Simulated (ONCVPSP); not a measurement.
# Tl: generating and testing an ONCV potential

Do these settings give a usable potential? It is generated, then checked for transferability, scattering, ghosts and hardness.

The numbers are computed with ONCVPSP 4.0.1 (PBE, scalar-relativistic, spin-unpolarised reference atom).

**1. Starting point**

The settings as typed:

```
element                 : thallium (Tl, Z = 81)
type                    : optimised norm-conserving Vanderbilt (ONCV)
frozen core             : [Kr] 4d10 4f14
valence charge          : 21
reference configuration : 5s2 5p6 5d10 6s2 6p1
partial waves           : 5s+6s: rc 1.45 bohr, ncon 3, nbas 8, qcut 10.1 1/bohr, 2 projectors; 5p+6p: rc 1.22 bohr, ncon 5, nbas 9, qcut 6.4 1/bohr, 3 projectors, debl 1.1 Ha; 5d: rc 1.30 bohr, ncon 4, nbas 7, qcut 8.1 1/bohr, 2 projectors, debl 3.3 Ha; f scattering state at 0.04 Ha: rc 1.45 bohr, ncon 3, nbas 6, qcut 8.6 1/bohr, 2 projectors, debl 2 Ha
local potential         : polynomial inside 0.90 bohr (lpopt 5, dvloc0 3 Ha)
core correction         : not asked for
```

The outer shells as boxes (Hund's rule for the drawing; the calculation is spin-unpolarised):

```
[Kr] core
4d [↑↓][↑↓][↑↓][↑↓][↑↓]
4f [↑↓][↑↓][↑↓][↑↓][↑↓][↑↓][↑↓]
5s [↑↓]
5p [↑↓][↑↓][↑↓]
5d [↑↓][↑↓][↑↓][↑↓][↑↓]
6s [↑↓]
6p [↑ ][  ][  ]
```

**2. Generating the potential**

File Tl.dat:

```
# ATOM AND REFERENCE CONFIGURATION
# atsym  z   nc   nv     iexc    psfile
  Tl 81.00   10    5        4      upf
#
#   n    l    f
    1    0    2.00
    2    0    2.00
    2    1    6.00
    3    0    2.00
    3    1    6.00
    3    2   10.00
    4    0    2.00
    4    1    6.00
    4    2   10.00
    4    3   14.00
    5    0    2.00
    5    1    6.00
    5    2   10.00
    6    0    2.00
    6    1    1.00
#
# PSEUDOPOTENTIAL AND OPTIMIZATION
# lmax
    3
#
#   l,   rc,      ep,       ncon, nbas, qcut
    0    1.45    0.00    3    8   10.10
    1    1.22    0.00    5    9    6.40
    2    1.30    0.00    4    7    8.10
    3    1.45    0.04    3    6    8.60
#
# LOCAL POTENTIAL
# lloc, lpopt,  rc(5),   dvloc0
    4    5    0.90    3.00
#
# VANDERBILT-KLEINMAN-BYLANDER PROJECTORs
# l, nproj, debl
    0    2    2.10
    1    3    1.10
    2    2    3.30
    3    2    2.00
#
# MODEL CORE CHARGE
# icmod, fcfact, rcfact
    0    0.00    0.00
#
# LOG DERIVATIVE ANALYSIS
# epsh1, epsh2, depsh
   -6.00    5.00    0.04
#
# OUTPUT GRID
# rlmax, drl
    6.00    0.01
#
# TEST CONFIGURATIONS
# ncnf
    4
# nvcnf
#   n    l    f
    5
    5    0    2.00
    5    1    6.00
    5    2   10.00
    6    0    2.00
    6    1    0.00
#
    5
    5    0    2.00
    5    1    6.00
    5    2   10.00
    6    0    1.00
    6    1    0.00
#
    5
    5    0    2.00
    5    1    6.00
    5    2   10.00
    6    0    0.00
    6    1    0.00
#
    5
    5    0    2.00
    5    1    6.00
    5    2    9.00
    6    0    2.00
    6    1    2.00
#
```

Command:

```bash
$ oncvpsp.x < Tl.dat > Tl.out
```

What the program wrote to Tl.out (without the consistency checks and plot data):

```text
ONCVPSP  (Optimized Norm-Conservinng Vanderbilt PSeudopotential)
scalar-relativistic version 4.0.1

#   n    l    f        energy (Ha)
    1    0    2.00    -3.1471668E+03
    2    0    2.00    -5.6033831E+02
    2    1    6.00    -4.8183772E+02
    3    0    2.00    -1.3374832E+02
    3    1    6.00    -1.1116036E+02
    3    2   10.00    -8.7788477E+01
    4    0    2.00    -2.9852210E+01
    4    1    6.00    -2.2449992E+01
    4    2   10.00    -1.3781815E+01
    4    3   14.00    -4.1903371E+00
    5    0    2.00    -4.8141927E+00
    5    1    6.00    -2.7965169E+00
    5    2   10.00    -5.6909593E-01
    6    0    2.00    -3.5081799E-01
    6    1    1.00    -8.7111997E-02

Reference configufation results
  iterations    24
  all-electron total energy (Ha)   -2.02459454D+04

Begin loop to  construct optimized pseudo wave functions
and semi-local pseudopoentials for all angular momenta

Calculating optimized projector #   1

 for l=   0

    Fraction of norm inside rc  0.964735
    Optimizing pswf for qcut=  10.10 a_B^-1,  ecut=  51.00 Ha
    Residual kinetic energy error=  1.29D-07 Ha

    Energy error per electron        Cutoff
         Ha          eV             Ha
         0.01000     0.27211       26.83
         0.00100     0.02721       33.58
         0.00010     0.00272       39.19
         0.00001     0.00027       43.50

Calculating optimized projector #   2

 for l=   0

    Fraction of norm inside rc  0.085397
    Optimizing pswf for qcut=  10.10 a_B^-1,  ecut=  51.00 Ha
    Residual kinetic energy error=  8.52D-08 Ha

    Energy error per electron        Cutoff
         Ha          eV             Ha
         0.01000     0.27211       23.10
         0.00100     0.02721       31.46
         0.00010     0.00272       37.94
         0.00001     0.00027       42.86

   Wellstate for l =  1  n =  7
     eigenvalue =   1.0129
     asymptotic potential =   1.5129
     half-point radius =  4.2254

Calculating optimized projector #   1

 for l=   1

    Fraction of norm inside rc  0.763416
    Optimizing pswf for qcut=   6.40 a_B^-1,  ecut=  20.48 Ha
    Residual kinetic energy error=  2.61D-02 Ha

    Energy error per electron        Cutoff
         Ha          eV             Ha
         0.01000     0.27211       49.21
         0.00100     0.02721      158.35
         0.00010     0.00272      182.18
         0.00001     0.00027      198.98

Calculating optimized projector #   2

 for l=   1

    Fraction of norm inside rc  0.022180
    Optimizing pswf for qcut=   6.40 a_B^-1,  ecut=  20.48 Ha
    Residual kinetic energy error=  1.87D-03 Ha

    Energy error per electron        Cutoff
         Ha          eV             Ha
         0.01000     0.27211        9.57
         0.00100     0.02721       25.26
         0.00010     0.00272       83.02
         0.00001     0.00027      166.46

Calculating optimized projector #   3

 for l=   1

    Fraction of norm inside rc  0.033706
    Optimizing pswf for qcut=   6.40 a_B^-1,  ecut=  20.48 Ha
    Residual kinetic energy error=  4.19D-03 Ha

    Energy error per electron        Cutoff
         Ha          eV             Ha
         0.01000     0.27211       11.65
         0.00100     0.02721       30.90
         0.00010     0.00272       91.14
         0.00001     0.00027      204.27

   Wellstate for l =  2  n =  7
     eigenvalue =   2.7309
     asymptotic potential =   3.2309
     half-point radius =  3.2177

Calculating optimized projector #   1

 for l=   2

    Fraction of norm inside rc  0.507349
    Optimizing pswf for qcut=   8.11 a_B^-1,  ecut=  32.86 Ha
    Residual kinetic energy error=  7.17D-05 Ha

    Energy error per electron        Cutoff
         Ha          eV             Ha
         0.01000     0.27211       18.32
         0.00100     0.02721       22.62
         0.00010     0.00272       27.62
         0.00001     0.00027       92.38

Calculating optimized projector #   2

 for l=   2

    Fraction of norm inside rc  0.069611
    Optimizing pswf for qcut=   8.11 a_B^-1,  ecut=  32.86 Ha
    Residual kinetic energy error=  3.66D-05 Ha

    Energy error per electron        Cutoff
         Ha          eV             Ha
         0.01000     0.27211       18.09
         0.00100     0.02721       22.75
         0.00010     0.00272       27.08
         0.00001     0.00027       57.71

   Wellstate for l =  3  n =  5
     eigenvalue =   0.0400
     asymptotic potential =   0.5400
     half-point radius = 58.1174

   Wellstate for l =  3  n =  6
     eigenvalue =   2.0400
     asymptotic potential =   2.5400
     half-point radius =  3.4946

Calculating optimized projector #   1

 for l=   3

    Fraction of norm inside rc  0.000001
    Optimizing pswf for qcut=   8.60 a_B^-1,  ecut=  37.01 Ha
    Residual kinetic energy error=  1.33D-07 Ha

    Energy error per electron        Cutoff
         Ha          eV             Ha
         0.01000     0.27211        0.01
         0.00100     0.02721        0.10
         0.00010     0.00272        0.30
         0.00001     0.00027        0.85

Calculating optimized projector #   2

 for l=   3

    Fraction of norm inside rc  0.170986
    Optimizing pswf for qcut=   8.60 a_B^-1,  ecut=  37.01 Ha
    Residual kinetic energy error=  2.28D-03 Ha

    Energy error per electron        Cutoff
         Ha          eV             Ha
         0.01000     0.27211       29.03
         0.00100     0.02721       53.00
         0.00010     0.00272      103.89

Construct Vanderbilt / Kleinmman-Bylander projectors

B matrix Hermiticity error, ll=   0
   1   2    9.7629E-04

  Orthonormal projector coefficients  2.1439E+01  2.6142E+00

B matrix Hermiticity error, ll=   1
   1   2    3.2876E-04
   1   3   -6.1232E-04
   2   3    4.0035E-05

  Orthonormal projector coefficients -3.2104E+02  2.0170E+01  5.6540E+00

B matrix Hermiticity error, ll=   2
   1   2   -5.0547E-04

  Orthonormal projector coefficients  9.9310E+00  1.3682E+00

B matrix Hermiticity error, ll=   3
   1   2    3.0488E-07

  Orthonormal projector coefficients  1.1529E+01  1.6848E+00

Pseudoatom total energy -173.268946

Diagnostic tests using Vanderbilt-Kleinman-Bylander pseudopotentials
  1 or more projectors used as specified by nproj input data

   l    rcore       rmatch      e in        delta e   norm test  slope test

   0   1.4558248   1.5000268  -4.8141927   0.0000046   1.0003097   1.0002868
   0   1.4558248   1.5000268  -0.3508180   0.0000103   1.0000736   1.0000565

   1   1.2239613   1.2611234  -2.7965169  -0.0000280   1.0002624   1.0002957
   1   1.2239613   1.2611234  -0.0871120   0.0000070   1.0001485   1.0001231
   1   1.2239613   1.2611234   1.0128880   0.0000441   1.0006909   1.0006909

   2   1.3072103   1.3469000  -0.5690959   0.0000036   1.0001429   1.0001724
   2   1.3072103   1.3469000   2.7309041   0.0000203   1.0005893   1.0005893

   3   1.4558248   1.5000268   0.0400000  -0.0001160   0.9999998   0.9999998
   3   1.4558248   1.5000268   2.0400000   0.0005460   1.0001228   1.0001228

 Testing for bound ghosts
   n   l    E NL Schr. Eq   E Basis Diag.   E Cutoff

   1   0       -4.814188       -4.814186    125.07
   2   0       -0.350808       -0.305229    125.07

       1                     -179.454218    334.10  WARNING - GHOST(-)
   2   1       -2.796545       -2.796481    334.10
   3   1       -0.087105        0.258230    334.10

   3   2       -0.569092       -0.563651    150.76

 Testing for highly-localized positive-energy ghosts
       l    <radius>/rc     E Basis Diag.   E Cutoff

       0        0.188084        1.933422    125.07  WARNING - GHOST(+)

       1        0.977986       22.661524    334.10  WARNING - GHOST(+)

Test configuration 0

   n   l     f        eae           eps        diff
   1   0  2.0000-3147.16675197
   2   0  2.0000 -560.33830978
   2   1  6.0000 -481.83771902
   3   0  2.0000 -133.74832276
   3   1  6.0000 -111.16036230
   3   2 10.0000  -87.78847694
   4   0  2.0000  -29.85220981
   4   1  6.0000  -22.44999218
   4   2 10.0000  -13.78181525
   4   3 14.0000   -4.19033711
   5   0  2.0000   -4.81419271   -4.81418815    4.56D-06
   5   1  6.0000   -2.79651690   -2.79654495   -2.80D-05
   5   2 10.0000   -0.56909593   -0.56909230    3.63D-06
   6   0  2.0000   -0.35081799   -0.35080770    1.03D-05
   6   1  1.0000   -0.08711200   -0.08710504    6.96D-06

    Total energies and differences
      AE_ref= -2.02459454D+04  AE_tst= -2.02459454D+04  dif=  0.00D+00
      PS_ref= -1.73268946D+02  PS_tst= -1.73268946D+02  dif= -1.71D-13
      PSP excitation error=  1.71D-13

Test configuration 1

   n   l     f        eae           eps        diff
   1   0  2.0000-3147.43528570
   2   0  2.0000 -560.60588505
   2   1  6.0000 -482.10536992
   3   0  2.0000 -134.01579520
   3   1  6.0000 -111.42784467
   3   2 10.0000  -88.05590087
   4   0  2.0000  -30.11968699
   4   1  6.0000  -22.71747031
   4   2 10.0000  -14.04927118
   4   3 14.0000   -4.45778222
   5   0  2.0000   -5.08175107   -5.08183339   -8.23D-05
   5   1  6.0000   -3.06448956   -3.06454201   -5.24D-05
   5   2 10.0000   -0.83623368   -0.83621294    2.07D-05
   6   0  2.0000   -0.59935124   -0.59934211    9.13D-06

    Total energies and differences
      AE_ref= -2.02459454D+04  AE_tst= -2.02457555D+04  dif=  1.90D-01
      PS_ref= -1.73268946D+02  PS_tst= -1.73078978D+02  dif=  1.90D-01
      PSP excitation error= -8.10D-05

Test configuration 2

   n   l     f        eae           eps        diff
   1   0  2.0000-3147.82865530
   2   0  2.0000 -560.99584241
   2   1  6.0000 -482.49539932
   3   0  2.0000 -134.40598825
   3   1  6.0000 -111.81804434
   3   2 10.0000  -88.44588279
   4   0  2.0000  -30.51004359
   4   1  6.0000  -23.10776652
   4   2 10.0000  -14.43941547
   4   3 14.0000   -4.84785571
   5   0  2.0000   -5.47169460   -5.47252845   -8.34D-04
   5   1  6.0000   -3.45463327   -3.45497920   -3.46D-04
   5   2 10.0000   -1.21852848   -1.21843995    8.85D-05
   6   0  1.0000   -0.93243611   -0.93249602   -5.99D-05

    Total energies and differences
      AE_ref= -2.02459454D+04  AE_tst= -2.02449918D+04  dif=  9.54D-01
      PS_ref= -1.73268946D+02  PS_tst= -1.72315026D+02  dif=  9.54D-01
      PSP excitation error= -3.79D-04

Test configuration 3

psatom: WARNING lschvkbb convergence error n,l,iter=   3   1   4
ea(ii),et,emin,emax -9.463944E-02 -1.041034E-01 -1.041034E-01 -1.041034E-01
run_config: WARNING for fully non-local PS atom, stg. 1
 WARNING no output for configuration 4

Test configuration 4

   n   l     f        eae           eps        diff
   1   0  2.0000-3147.37688756
   2   0  2.0000 -560.55374129
   2   1  6.0000 -482.05299195
   3   0  2.0000 -133.96145234
   3   1  6.0000 -111.37344996
   3   2 10.0000  -88.00224015
   4   0  2.0000  -30.06333501
   4   1  6.0000  -22.66097098
   4   2 10.0000  -13.99278867
   4   3 14.0000   -4.40072636
   5   0  2.0000   -5.01490275   -5.01446321    4.40D-04
   5   1  6.0000   -2.98757162   -2.98754601    2.56D-05
   5   2  9.0000   -0.72736380   -0.72757723   -2.13D-04
   6   0  2.0000   -0.42937381   -0.42929421    7.96D-05
   6   1  2.0000   -0.12817220   -0.12815879    1.34D-05

    Total energies and differences
      AE_ref= -2.02459454D+04  AE_tst= -2.02454046D+04  dif=  5.41D-01
      PS_ref= -1.73268946D+02  PS_tst= -1.72727991D+02  dif=  5.41D-01
      PSP excitation error= -1.72D-04
```

Run time: 5 s. Hardware: 1 thread, shared host.

All-electron and pseudo partial waves u(r) = r·R(r), from the program's wave files:

| r (bohr) | 5s AE | 5s PS |
| --- | --- | --- |
| 0.072 | -0.0746 | 0.0684 |
| 0.145 | 0.4711 | 0.1498 |
| 0.217 | -0.1937 | 0.2510 |
| 0.290 | -0.6925 | 0.3782 |
| 0.362 | -0.6121 | 0.5250 |
| 0.435 | -0.1769 | 0.6860 |
| 0.507 | 0.3304 | 0.8436 |
| 0.580 | 0.7668 | 0.9869 |
| 0.652 | 1.0638 | 1.0983 |
| 0.725 | 1.2307 | 1.1708 |
| 0.798 | 1.2868 | 1.1981 |
| 0.870 | 1.2628 | 1.1816 |
| 0.942 | 1.1874 | 1.1277 |
| 1.015 | 1.0809 | 1.0439 |
| 1.088 | 0.9608 | 0.9414 |
| 1.160 | 0.8404 | 0.8317 |
| 1.232 | 0.7249 | 0.7219 |
| 1.305 | 0.6171 | 0.6163 |
| 1.378 | 0.5205 | 0.5202 |
| 1.450 | 0.4368 | 0.4367 |
| 1.522 | 0.3645 | 0.3644 |
| 1.595 | 0.3018 | 0.3017 |
| 1.668 | 0.2488 | 0.2488 |
| 1.740 | 0.2050 | 0.2049 |
| 1.812 | 0.1683 | 0.1683 |
| 1.885 | 0.1375 | 0.1375 |

**3. The configuration tests of the same run**

1 test gave no usable energy difference (5s2 5p6 5d10 6s0 6p0).

Energies count from the reference configuration 5s2 5p6 5d10 6s2 6p1; the error is all-electron less pseudo.

```csv
valence configuration,charge,ΔE all-electron (eV),error AE − PS (meV)
5s2 5p6 5d10 6s2 6p0,+1,5.167,-2.2
5s2 5p6 5d10 6s1 6p0,+2,25.947,-10
5s2 5p6 5d9 6s2 6p2,0,14.715,-4.7
```

**4. Does it scatter like the atom?**

Taken from the files of the generation run. The phase is arctan(r·R′/R) of the radial function R, unwrapped, with energies in Ha. A pole is an energy at which the radial function vanishes at the test radius. The pseudo phase is shifted by a multiple of π to meet the all-electron one at the reference energy. Levels narrower than the energy grid can be missing from the poles. The last column is the largest difference on the grid between −0.5 and +0.5 Ha.

| channel | radius (bohr) | reference (Ha) | poles AE | poles PS | window around the reference with phases within 0.05 rad (Ha) | largest difference near zero (rad) |
| --- | --- | --- | --- | --- | --- | --- |
| s | 1.47 | -0.35 | -4.34 | -4.34, 1.93 | below 1.7 | 0.001 |
| p | 1.24 | -0.09 | -0.21 | -0.21 | the whole range | 0.000 |
| d | 1.32 | -0.57 | 2.65 | 2.65 | the whole range | 0.000 |
| f | 1.47 | 0.04 | -4.16 | none | above -3.9 | 0.000 |

Phases (rad) along the scan:

```
E (Ha)    s AE    s PS    d AE    d PS
 -5.96   0.912   0.912   1.229   1.228
 -5.40  -0.145  -0.145   1.195   1.194
 -4.84  -1.341  -1.341   1.151   1.150
 -4.28  -1.587  -1.587   1.091   1.090
 -3.72  -1.690  -1.690   1.004   1.004
 -3.16  -1.757  -1.757   0.869   0.868
 -2.60  -1.816  -1.816   0.640   0.639
 -2.04  -1.878  -1.878   0.234   0.233
 -1.48  -1.953  -1.953  -0.346  -0.346
 -0.92  -2.055  -2.055  -0.830  -0.830
 -0.36  -2.212  -2.212  -1.113  -1.113
  0.20  -2.478  -2.478  -1.278  -1.278
  0.76  -2.939  -2.942  -1.382  -1.382
  1.32  -3.529  -3.542  -1.455  -1.455
  1.88  -3.963  -4.106  -1.511  -1.511
  2.44  -4.210  -7.334  -1.556  -1.556
  3.00  -4.353  -7.487  -1.595  -1.595
  3.56  -4.446  -7.582  -1.630  -1.630
  4.12  -4.509  -7.647  -1.665  -1.666
  4.68  -4.556  -7.695  -1.702  -1.702
```

**5. Convergence and ghost test**

From the same output: the cutoffs (Ha) at which the residual kinetic energy of the hardest occupied pseudo-wave falls to 1 and 0.1 mHa per electron are 158 Ha and 182 Ha.

The program's own ghost test: GHOST(-) flagged for p at -4883.2 eV; GHOST(+) flagged for s at 52.6 eV, p at 616.7 eV.

Cutoff (Ha) at which the first wave of each channel reaches a given error (Ha per electron):

| error | s | p | d | f |
| --- | --- | --- | --- | --- |
| 1.0e-02 | 26.8 | 49.2 | 18.3 | 0.0 |
| 3.2e-03 | 30.4 | 135.9 | 20.6 | 0.0 |
| 1.0e-03 | 33.6 | 158.3 | 22.6 | 0.1 |
| 3.2e-04 | 36.7 | 171.6 | 24.9 | 0.2 |
| 1.0e-04 | 39.2 | 182.2 | 27.6 | 0.3 |
| 3.2e-05 | 41.4 | 190.0 | 60.7 | 0.4 |
| 1.0e-05 | 43.5 | 199.0 | 92.4 | 0.9 |

**6. Results**

| quantity | value |
| --- | --- |
| cutoffs for 1 and 0.1 mHa per electron, occupied waves | 158 Ha and 182 Ha |
| bound ghosts | p at -4883.20 eV |
| GHOST(+) flags | s at 53 eV, p at 617 eV |
| largest test error (AE − PS) | -10 meV, for 5s2 5p6 5d10 6s1 6p0 (1 test unsolved) |
| largest phase difference near zero energy, channels read | 0.001 rad |

It has a bound ghost (p), a state that the atom doesn't have, and that rules the file out. By total energies transferability is good where solved: the largest error is 10 meV on 25.9 eV, for 5s2 5p6 5d10 6s1 6p0. Atomic tests can pass in spite of a ghost, since they solve only for the levels asked. Of the tests 1 gave no usable energy difference, which is a warning in itself. The potential is very hard: the looser tolerance needs 158 Ha. At the looser tolerance the 5p wave is the slowest; 5s needs 34 Ha. Near zero energy the phases of the channels with partial waves agree within 0.001 rad. The program also flags highly localised states, GHOST(+) (s, p). Note that the frozen 4f shell (-114 eV) lies hardly deeper, if at all, than the valence 5s shell (-131 eV). All of this concerns the isolated atom, not yet a solid.
